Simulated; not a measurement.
# HfH14C4N2O2 in a box: relaxing the atoms and single point, part 2 of 2

The task, for HfH14C4N2O2 in a box: 2 runs in a chain (relaxing the atoms and single point).

DFT PBE, scalar-relativistic, plane waves, PAW.

## (3) Single point

It takes the final geometry of step 2.

Contents of input.yaml:

```yaml
crystal:
  lattice:
    - [17.0, 0.0, 0.0]
    - [0.0, 17.0, 0.0]
    - [0.0, 0.0, 17.0]
  atoms:
    - { symbol: Hf, position: [0.5666897375, 0.4963243005, 0.4970843866] }
    - { symbol: O, position: [0.6384777839, 0.549539268, 0.5692860951] }
    - { symbol: H, position: [0.6573935538, 0.6010317272, 0.5835032203] }
    - { symbol: O, position: [0.6241497072, 0.4380695082, 0.4163151994] }
    - { symbol: H, position: [0.6405899757, 0.3870578955, 0.3981267658] }
    - { symbol: "N", position: [0.4949243644, 0.5727087772, 0.4379390507] }
    - { symbol: C, position: [0.5138665293, 0.6034837414, 0.3603432051] }
    - { symbol: H, position: [0.5687344207, 0.5775807386, 0.3379963858] }
    - { symbol: H, position: [0.4669173302, 0.589982283, 0.3172334188] }
    - { symbol: H, position: [0.5211422644, 0.6682162963, 0.3610193696] }
    - { symbol: C, position: [0.4212633624, 0.604450824, 0.4674792022] }
    - { symbol: H, position: [0.4236658609, 0.6692359159, 0.4739385235] }
    - { symbol: H, position: [0.3716496959, 0.5911783181, 0.4273683257] }
    - { symbol: H, position: [0.4070165669, 0.5793752699, 0.5253409752] }
    - { symbol: "N", position: [0.4959277071, 0.4284514479, 0.5662071407] }
    - { symbol: C, position: [0.4351752635, 0.3805887181, 0.5295076472] }
    - { symbol: H, position: [0.4334456421, 0.3902346324, 0.4654528265] }
    - { symbol: H, position: [0.4449838926, 0.316975205, 0.5394801623] }
    - { symbol: H, position: [0.3760355881, 0.3949382584, 0.5526897522] }
    - { symbol: C, position: [0.4989615748, 0.4174621595, 0.6509205467] }
    - { symbol: H, position: [0.4425307185, 0.4336827323, 0.6791220426] }
    - { symbol: H, position: [0.5110078138, 0.3554281074, 0.666753074] }
    - { symbol: H, position: [0.5454506363, 0.4540038753, 0.6768926839] }
scf:
  occupations: { method: gaussian, width: 0.02 }
output:
  core_levels: { shells: { "N": "1s", C: "1s", Hf: "4f", O: "1s" } }
hamiltonian:
  xc: pbe
kpoints:
  mp_grid: { grid: [1, 1, 1] }
```

Run with:

```console
$ dft run input.yaml --threads 16 --pin off --max-ram 24576MiB --backend cpu --events-out ev --progress --plain --runs-dir out
```

The log of the run (excerpt; [...] marks lines left out):

```text
Warning: RAYON_NUM_THREADS=16 ignored (pool sized by the plan → 16); use --threads N
[...]
Pseudopotentials: kind: paw
Pseudopotential: Hf, paw, valence charge 26, recommended cutoff 420 eV (normal), Hf.paw
Pseudopotential: O, paw, valence charge 6, recommended cutoff 420 eV (normal), O.paw
Pseudopotential: H, paw, valence charge 1, recommended cutoff 420 eV (normal), H.paw
Pseudopotential: N, paw, valence charge 5, recommended cutoff 420 eV (normal), N.paw
Pseudopotential: C, paw, valence charge 4, recommended cutoff 420 eV (normal), C.paw
Functional definition: PBE
[...]
Crystal: 23 atoms, lattice volume = 4913.000 Å³
Basis set: ecut = 420 eV, 96105 PW (Γ)
Bands: 62, of which v1, the nominal top of the filled ones, is band 39 counted from 1 (38 counted from 0)
Symmetry: 1 space group operations
Space group: P1 (ITA 1), of the structure as read, at distance tolerance 1.7e-4 Å
k-points: 1
[...]
  C 6              1     1s         290.112     +0.000       288.668    +1.444    15
  C 10             1     1s         290.112     -0.000       288.664    +1.448    15
  N 14             1     1s         402.657     +0.119       401.214    +1.443    15
  C 15             1     1s         290.283     +0.171       288.834    +1.449    14
  C 19             1     1s         290.175     +0.064       288.728    +1.447    14
  the dataset of Hf with a 4f hole: scattering error 0.038 eV; free atom: scalar-relativistic, large and small components
  the two lines of Hf's 4f: 4f5/2 +0.952 eV and 4f7/2 -0.714 eV off its levels, 3 : 4 in strength
  the dataset of O with a 1s hole: scattering error 0.001 eV (0.001 eV in the local channel); free atom: scalar-relativistic, large and small components
  the dataset of N with a 1s hole: scattering error 0.002 eV (0.002 eV in the local channel); free atom: scalar-relativistic, large and small components
  the dataset of C with a 1s hole: scattering error 0.003 eV (0.001 eV in the local channel); free atom: scalar-relativistic, large and small components
```

Run time: 3.9 min. Hardware: 16 threads of Arm Neoverse N1, shared host; peak memory 4.1 GiB.

## (4) The runs side by side

The summary covers parts 1 to 2.

| step | energy above the lowest (eV) | gap on the mesh (eV) | time |
| --- | --- | --- | --- |
| 2 | 0.000 | 3.73 | 2.5 min |
| 3 | 0.000 | 3.74 | 3.9 min |

What this shows: These runs have no spin-orbit coupling; with Hf it would split and shift bands.

These are semilocal Kohn-Sham gaps, which aren't the measured quantity. Such gaps usually fall short of the measured ones.
